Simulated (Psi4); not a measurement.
# BeF2 (SMILES [F][Be][F]) at CAM-B3LYP/aug-cc-pVTZ (sweep point 9)

What is the vertical electron affinity of BeF2 at CAM-B3LYP/aug-cc-pVTZ (sweep point 9)? 

The results are computed with Psi4 1.11.

### 1 The system as given

The species is BeF2 (3 atoms), meant as a singlet with charge 0. As SMILES, `[F][Be][F]`. The shape comes from GFN2-xTB, which is rough for such elements, and wasn't checked as a minimum.

Bond lengths: Be1–F2 1.369 Å, Be1–F3 1.369 Å. Angles: F2–Be1–F3 179.6°.

### 2 The energy at CAM-B3LYP/aug-cc-pVTZ (sweep point 9)

The input, bef2.inp:

```
memory 1.6 GB

molecule mol {
  0 1
  Be    -0.002860    -0.001640    -0.000220
  F     -0.015000    -0.019520     1.368760
  F      0.017860     0.021150    -1.368540
  symmetry c1
}

set basis aug-cc-pVTZ
set reference rks
set puream true
set scf_type pk
set dft_radial_points 99
set dft_spherical_points 590

e = energy('cam-b3lyp')
print_variables()
```

Run with:

```bash
$ psi4 -i bef2.inp -o bef2.out -n 1
```

bef2.out:

```text
[...]
  Running in c1 symmetry.
[...]
  Nuclear repulsion =   43.489081223985380
[...]
  Multiplicity = 1
[...]
  Nalpha       = 11
  Nbeta        = 11
[...]
    Number of basis functions: 138
[...]
   @RKS iter   1:  -214.46451825016968   -7.94265e-01   5.47750e-03 ADIIS/DIIS
[...]
   @RKS iter   6:  -214.63395028911228   -5.98777e-07   9.24666e-07 DIIS
[...]
    Orbital Energies [Eh]
    ---------------------
    Doubly Occupied:
       1A    -24.746139     2A    -24.746128     3A     -4.137863
       4A     -1.258905     5A     -1.250027     6A     -0.559782
       7A     -0.548135     8A     -0.519952     9A     -0.519952
      10A     -0.494064    11A     -0.494063
[...]
  @RKS Final Energy:  -214.63395028911228
   => Energetics <=
    Nuclear Repulsion Energy =             43.4890812239853801
    One-Electron Energy =                -385.5138206837923462
    Two-Electron Energy =                 145.1107518250814508
    DFT Exchange-Correlation Energy =     -17.7199626543867872
    Empirical Dispersion Energy =           0.0000000000000000
    VV10 Nonlocal Energy =                  0.0000000000000000
    Total Energy =                       -214.6339502891122777
[...]
 Multipole Moments:
 ------------------------------------------------------------------------------------
     Multipole            Electronic (a.u.)      Nuclear  (a.u.)        Total (a.u.)
 ------------------------------------------------------------------------------------
 L = 1.  Multiply by 2.5417464519 to convert [e a0] to [Debye]
 Dipole X            :          0.0122380           -0.0020331            0.0102050
 Dipole Y            :         -0.0011672            0.0001357           -0.0010314
 Dipole Z            :         -0.0000000            0.0000000           -0.0000000
 Magnitude           :                                                    0.0102570
[...]
```

It took 26 s on 1 thread of Intel Xeon Platinum 8375C at 2.90GHz (Ice Lake), shared host; peak memory 1.2 GiB.

### 3 The doublet anion

The input, bef2.in:

```
memory 1.6 GB

molecule {
  -1 2
  Be    -0.002860    -0.001640    -0.000220
  F     -0.015000    -0.019520     1.368760
  F      0.017860     0.021150    -1.368540
  units angstrom
  symmetry c1
}

set basis aug-cc-pVTZ
set reference uks
set puream true
set scf_type pk
set dft_radial_points 99
set dft_spherical_points 590
set maxiter 150

E, wfn = energy('cam-b3lyp', return_wfn=True)
print_variables()
```

Run with:

```bash
$ psi4 -i bef2.in -o bef2.out -n 1
```

bef2.out:

```text
[...]
  Running in c1 symmetry.
[...]
  Nuclear repulsion =   43.489081223985380
[...]
  Multiplicity = 2
[...]
  Nalpha       = 12
  Nbeta        = 11
[...]
    Number of basis functions: 138
[...]
   @UKS iter   1:  -214.37404420402629   -7.03791e-01   5.95497e-03 DIIS/ADIIS
[...]
   @UKS iter   9:  -214.62749573576752   -3.55172e-07   4.25232e-07 DIIS
[...]
   @S^2 Observed:                7.500828984E-01
[...]
    Orbital Energies [Eh]
    ---------------------
    Alpha Occupied:
       1A    -24.589245     2A    -24.589175     3A     -3.972510
       4A     -1.102179     5A     -1.093421     6A     -0.404603
       7A     -0.392783     8A     -0.363631     9A     -0.363631
      10A     -0.337706    11A     -0.337705    12A      0.024355
    Alpha Virtual:
      13A      0.085216    14A      0.085217    15A      0.088193
      16A      0.152626    17A      0.190267    18A      0.190269
      19A      0.206250    20A      0.260226    21A      0.260226
      22A      0.268193    23A      0.278978    24A      0.278978
      25A      0.339887    26A      0.339895    27A      0.342283
[...]
  @UKS Final Energy:  -214.62749573576752
   => Energetics <=
    Nuclear Repulsion Energy =             43.4890812239853801
    One-Electron Energy =                -388.9644219145646389
    Two-Electron Energy =                 148.6065180576439104
    DFT Exchange-Correlation Energy =     -17.7586731028321552
    Empirical Dispersion Energy =           0.0000000000000000
    VV10 Nonlocal Energy =                  0.0000000000000000
    Total Energy =                       -214.6274957357675248
[...]
 Multipole Moments:
 ------------------------------------------------------------------------------------
     Multipole            Electronic (a.u.)      Nuclear  (a.u.)        Total (a.u.)
 ------------------------------------------------------------------------------------
 L = 1.  Multiply by 2.5417464519 to convert [e a0] to [Debye]
 Dipole X            :         -0.0703497           -0.0020331           -0.0723828
 Dipole Y            :          0.0024492            0.0001357            0.0025849
 Dipole Z            :          0.0000000            0.0000000            0.0000000
 Magnitude           :                                                    0.0724290
[...]
```

It took 42 s on 1 thread of Intel Xeon Platinum 8375C at 2.90GHz (Ice Lake), shared host; peak memory 1.2 GiB.

### 4 Summary of results

At CAM-B3LYP/aug-cc-pVTZ (sweep point 9):

| quantity | value |
| --- | --- |
| singlet BeF2: total energy | -214.63395 Eh |
| singlet BeF2: dipole moment | 0.03 D |
| singlet BeF2: HOMO energy | -13.44 eV |
| singlet BeF2: LUMO energy | -0.30 eV |
| singlet BeF2: HOMO–LUMO gap | 13.14 eV |
| doublet anion: total energy | -214.62750 Eh |
| doublet anion: HOMO energy (highest over α and β) | 0.66 eV |
| doublet anion: LUMO energy (lowest over α and β) | 2.32 eV |
| doublet anion: ⟨S²⟩ | 0.750 |
| vertical electron affinity (to the doublet anion) | -0.176 eV |

The anion lies 0.18 eV (16.9 kJ/mol) above the neutral: the electron isn't bound at this level, and such a value depends on the basis. The HOMO (doublet anion) lies at positive energy, 0.66 eV; only total energies tell whether the electron is bound.
